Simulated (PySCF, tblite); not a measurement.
# 1-bromo-2-chloroethane (C₂H₄BrCl): isotopologues and vibrational averages

Aim: rotational constants, zero-point energies and shieldings of isotopologues of 1-bromo-2-chloroethane (C₂H₄BrCl) (`ClCCBr`).

Computed with tblite 0.8.0 (tight binding) and PySCF 2.14.0 (DFT, with response routines of our own); each step states its level. Atoms count from 0 throughout.

## (1) The starting structure

8 atoms, charge 0, multiplicity 1; geometry from: force field or distance geometry start.

Bonds of the start (Å): C1–C2 1.49, C1–H4 1.14, C1–H5 1.07, C2–Br3 1.98, C2–H6 1.07, C2–H7 1.09, Cl0–C1 1.82.

## (2) GFN2-xTB relaxation, lowest of a short conformer search

What the job is given:

```
{"job": {"xc": "GFN2-xTB", "basis": "xTB", "kind": "relax"}, "charge": 0, "multiplicity": 1}
Cl     1.704800    -1.314800    -0.220200
C      0.690100     0.197700    -0.275400
C     -0.651500    -0.221800     0.227300
Br    -1.713800     1.448600     0.149800
H      1.160800     0.931500     0.456400
H      0.569900     0.603400    -1.260700
H     -0.631500    -0.612300     1.225600
H     -1.092700    -0.994700    -0.401100
```

Started as:

```console
$ OMP_NUM_THREADS=1 python ens_run.py task.json out
```

This one command runs the whole study; its stages follow in the order run.

Standard output:

```text
step      E/eV     max force
  0    -406.63842    1.861
  1    -406.70802    0.720
  2    -406.73914    0.674
  3    -406.77440    0.611
  4    -406.79136    0.431
  5    -406.80329    0.305
  6    -406.80982    0.290
  7    -406.81448    0.250
  8    -406.81676    0.125
  9    -406.81779    0.080
 10    -406.81830    0.069
 11    -406.81860    0.069
 12    -406.81880    0.042
 13    -406.81894    0.035
 14    -406.81908    0.037
 15    -406.81923    0.049
 16    -406.81934    0.037
 17    -406.81942    0.027
 18    -406.81948    0.023
 19    -406.81955    0.026
 20    -406.81959    0.024
 21    -406.81962    0.013
 22    -406.81963    0.009
 23    -406.81964    0.008
 24    -406.81964    0.009
 25    -406.81965    0.008
 26    -406.81965    0.007
 27    -406.81966    0.008
 28    -406.81966    0.011
 29    -406.81967    0.013
 30    -406.81969    0.019
 31    -406.81971    0.019
 32    -406.81972    0.010
 33    -406.81973    0.008
 34    -406.81973    0.008
 35    -406.81974    0.013
 36    -406.81975    0.014
 37    -406.81976    0.008
 38    -406.81976    0.005
 39    -406.81976    0.005
 40    -406.81976    0.005
 41    -406.81976    0.004
```

Gain 0.181 eV; displacement 0.08 Å root mean square.

## (3) Tight optimisation and Hessian

What the job is given:

```
{"job": {"xc": "B3LYP", "basis": "pcSseg-1", "grid": 2, "temperatures": [400, 1000], "kind": "geom"}, "charge": 0, "multiplicity": 1}
Cl     1.740313    -1.284823    -0.238276
C      0.710871     0.175036    -0.253092
C     -0.672404    -0.198441     0.227284
Br    -1.810784     1.383126     0.217325
H      1.177285     0.911568     0.402366
H      0.690994     0.551873    -1.276434
H     -0.657182    -0.570662     1.250744
H     -1.142863    -0.930028    -0.428179
```

Standard output:

```text
step   0  E = -84701.6275851 eV  max force = 0.53807
step   1  E = -84701.6451158 eV  max force = 0.05531
step   2  E = -84701.6455014 eV  max force = 0.00729
step   3  E = -84701.6455033 eV  max force = 0.00061
step   4  E = -84701.6455033 eV  max force = 0.00061
step   5  E = -84701.6455033 eV  max force = 0.00044
harmonic wavenumbers (cm-1): 109.9 193.8 244.7 624.6 720.6 775.1 973.7 1059.4 1120.7 1223.2 1288.2 1311.8 1480.6 1490.0 3092.2 3103.9 3152.3 3177.6
```

Run time: 3.5 min. Hardware: 1 thread of AMD EPYC 9R45, shared host; peak memory 0.62 GiB.

## (4) Displacements along the modes, parent

What the job is given:

```
{"job": {"xc": "B3LYP", "basis": "pcSseg-1", "grid": 2, "temperatures": [400, 1000], "kind": "vib", "mass_numbers": [35, 12, 12, 79, 1, 1, 1, 1]}, "charge": 0, "multiplicity": 1}
Cl     1.775631    -1.300680    -0.245235
C      0.708272     0.176542    -0.252707
C     -0.673711    -0.201235     0.228127
Br    -1.829947     1.398651     0.219652
H      1.179790     0.911324     0.400659
H      0.694484     0.552167    -1.276346
H     -0.666181    -0.569549     1.253497
H     -1.152108    -0.929570    -0.425907
```

Standard output:

```text
mode    cm-1    km/mol   phi_rrr   E(+)/cm-1  E(-)/cm-1
  1    109.94     5.69       0.3      20.14      20.15
  2    193.84     7.57      -2.6      34.98      34.94
  3    244.70     0.91     -22.8      43.38      44.74
  4    624.56    63.64    -125.6     107.94     117.32
  5    720.55    27.89    -203.2     122.42     137.54
  6    775.08     3.70      -0.2     141.34     141.37
  7    973.73     0.15      -0.1     176.04     175.94
  8   1059.43     1.06     337.1     203.27     179.12
  9   1120.73     2.18      -0.2     202.27     202.26
 10   1223.21    40.60      20.2     221.46     220.18
 11   1288.21     0.06       0.4     232.11     232.14
 12   1311.81     1.57     -46.0     235.31     237.89
 13   1480.58     7.91      56.0     268.70     264.66
 14   1490.03     0.53     -78.4     265.61     271.11
 15   3092.25     1.91   -1169.9     516.69     600.93
 16   3103.93     5.06   -1057.6     522.81     598.90
 17   3152.26     0.41       9.3     569.58     568.95
 18   3177.61     0.72       3.7     573.91     573.66
```

It took 3.6 min on 1 thread of AMD EPYC 9R45, shared host; peak memory 0.62 GiB.

## (5) Displacements along the modes, 2H at atom 6

What the job is given:

```
{"job": {"xc": "B3LYP", "basis": "pcSseg-1", "grid": 2, "temperatures": [400, 1000], "kind": "vib", "mass_numbers": [35, 12, 12, 79, 1, 1, 2, 1]}, "charge": 0, "multiplicity": 1}
Cl     1.775631    -1.300680    -0.245235
C      0.708272     0.176542    -0.252707
C     -0.673711    -0.201235     0.228127
Br    -1.829947     1.398651     0.219652
H      1.179790     0.911324     0.400659
H      0.694484     0.552167    -1.276346
H     -0.666181    -0.569549     1.253497
H     -1.152108    -0.929570    -0.425907
```

Standard output:

```text
mode    cm-1    km/mol   phi_rrr   E(+)/cm-1  E(-)/cm-1
  1    107.93     5.51       0.3      19.82      19.85
  2    190.99     7.43       2.3      34.42      34.47
  3    244.17     0.79      23.1      44.65      43.28
  4    602.91    44.25    -131.2     103.78     113.63
  5    689.72     6.26      16.5     125.91     124.69
  6    713.17    42.04    -199.4     121.26     136.08
  7    837.94     5.17      32.7     152.67     150.33
  8    995.79     4.08      52.1     181.48     177.78
  9   1062.10     0.72     221.9     199.44     183.53
 10   1167.89    17.59       2.6     211.28     210.90
 11   1238.77     7.32      19.6     223.91     222.68
 12   1292.62     9.93     -37.0     232.26     234.33
 13   1351.87     3.18      27.7     245.00     242.77
 14   1487.75     3.80    -101.3     264.43     271.62
 15   2305.14     1.17   -1233.5     373.63     462.26
 16   3093.48     4.02   -1339.2     511.41     607.78
 17   3135.83     1.36    1617.4     627.09     510.90
 18   3161.80     1.20      35.5     572.83     570.27
```

Run time: 3.6 min. Hardware: 1 thread of AMD EPYC 9R45, shared host; peak memory 0.62 GiB.

## (6) Displacements along the modes, 37Cl at atom 0

What the job is given:

```
{"job": {"xc": "B3LYP", "basis": "pcSseg-1", "grid": 2, "temperatures": [400, 1000], "kind": "vib", "mass_numbers": [37, 12, 12, 79, 1, 1, 1, 1]}, "charge": 0, "multiplicity": 1}
Cl     1.775631    -1.300680    -0.245235
C      0.708272     0.176542    -0.252707
C     -0.673711    -0.201235     0.228127
Br    -1.829947     1.398651     0.219652
H      1.179790     0.911324     0.400659
H      0.694484     0.552167    -1.276346
H     -0.666181    -0.569549     1.253497
H     -1.152108    -0.929570    -0.425907
```

Standard output:

```text
mode    cm-1    km/mol   phi_rrr   E(+)/cm-1  E(-)/cm-1
  1    109.47     5.64       0.3      20.05      20.05
  2    193.14     7.48      -2.4      34.86      34.81
  3    240.92     0.93      22.2      44.04      42.72
  4    623.24    64.73    -122.3     107.83     116.96
  5    717.39    25.76    -197.9     122.03     136.77
  6    775.04     3.71       0.2     141.36     141.34
  7    973.57     0.15      -0.1     176.01     175.91
  8   1059.41     1.04     337.1     203.27     179.12
  9   1120.57     2.19      -0.2     202.24     202.23
 10   1223.14    40.72      20.0     221.44     220.17
 11   1288.19     0.06       0.4     232.10     232.14
 12   1311.69     1.59     -46.2     235.28     237.88
 13   1480.58     7.92      55.9     268.69     264.66
 14   1490.03     0.53     -78.4     265.61     271.11
 15   3092.25     1.91   -1169.9     516.69     600.93
 16   3103.93     5.06   -1057.6     522.81     598.90
 17   3152.26     0.41       9.3     569.58     568.95
 18   3177.61     0.72       3.7     573.91     573.66
```

It took 3.6 min on 1 thread of AMD EPYC 9R45, shared host; peak memory 0.62 GiB.

## (7) Vibrational averages by isotopologue

What the job is given:

```
{"job": {"xc": "B3LYP", "basis": "pcSseg-1", "grid": 2, "temperatures": [400, 1000], "kind": "iso"}, "charge": 0, "multiplicity": 1}
Cl     1.775631    -1.300680    -0.245235
C      0.708272     0.176542    -0.252707
C     -0.673711    -0.201235     0.228127
Br    -1.829947     1.398651     0.219652
H      1.179790     0.911324     0.400659
H      0.694484     0.552167    -1.276346
H     -0.666181    -0.569549     1.253497
H     -1.152108    -0.929570    -0.425907
```

Standard output:

```text
parent
  Be/MHz 28726.715 961.137 941.127
  B0/MHz 28339.612 955.515 935.441
  ZPE/cm-1 12571.2
  <sigma>(0 K)/ppm 761.362 122.136 130.769 2145.103 27.346 27.346 27.520 27.520
2H at atom 6
  Be/MHz 25376.467 959.579 938.006
  B0/MHz 25060.42 954.067 932.443
  ZPE/cm-1 11839.9
  <sigma>(0 K)/ppm 761.720 122.230 131.111 2149.371 27.350 27.351 27.652 27.535
37Cl at atom 0
  Be/MHz 28721.621 930.784 912.0
  B0/MHz 28334.391 925.356 906.513
  ZPE/cm-1 12566.2
  <sigma>(0 K)/ppm 761.452 122.145 130.770 2145.151 27.346 27.346 27.520 27.520
```

Rotational constants (MHz) at equilibrium and in the ground state:

| isotopologue | Be | B0 | zero-point change (cm⁻¹) |
| --- | --- | --- | --- |
| parent | 28726.7, 961.1, 941.1 | 28339.6, 955.5, 935.4 | 0.0 |
| 2H at atom 6 | 25376.5, 959.6, 938.0 | 25060.4, 954.1, 932.4 | -731.3 |
| 37Cl at atom 0 | 28721.6, 930.8, 912.0 | 28334.4, 925.4, 906.5 | -5.0 |

Shieldings of the first species (ppm): at equilibrium, the vibrational parts at 0 K, and the averages:

| atom | equilibrium | anharmonic | harmonic | 0 K | 400 K | 1000 K |
| --- | --- | --- | --- | --- | --- | --- |
| Cl0 | 787.54 | -5.94 | -20.24 | 761.36 | 753.50 | 728.90 |
| C1 | 126.59 | -1.94 | -2.51 | 122.14 | 121.41 | 119.28 |
| C2 | 135.07 | -2.10 | -2.20 | 130.77 | 130.00 | 127.88 |
| Br3 | 2204.41 | -15.98 | -43.33 | 2145.10 | 2121.10 | 2053.64 |
| H4 | 28.01 | -0.20 | -0.46 | 27.35 | 27.28 | 27.03 |
| H5 | 28.01 | -0.20 | -0.46 | 27.35 | 27.28 | 27.03 |
| H6 | 28.18 | -0.21 | -0.45 | 27.52 | 27.46 | 27.21 |
| H7 | 28.18 | -0.21 | -0.45 | 27.52 | 27.46 | 27.20 |

Isotope effects on the shieldings at 0 K (ppb; positive means more shielded):

| atom | 2H at atom 6 | 37Cl at atom 0 |
| --- | --- | --- |
| Cl0 | 358 | 90 |
| C1 | 94 | 9 |
| C2 | 342 | 1 |
| Br3 | 4268 | 48 |
| H4 | 5 | 0 |
| H5 | 6 | 0 |
| H6 | 132 | 0 |
| H7 | 15 | 0 |

## (8) Outcome

| quantity | value |
| --- | --- |
| point group | Cs |
| B0 of the first species | 28339.6, 955.5, 935.4 MHz |
| zero-point energy | 12571 cm⁻¹ |
| zero-point change of σ(Br3) | -59.31 ppm |

**Reading.** Zero-point motion changes the shielding of Br3 most, by -59.31 ppm. The largest secondary isotope effect is 4268 ppb on Br3, 2 bonds from the change (2H at atom 6). The job flags a low mode; perturbation theory is less sure for low modes. Internal rotors are held in one well. Spin-orbit coupling is left out, which matters at and beside the heavy atoms.
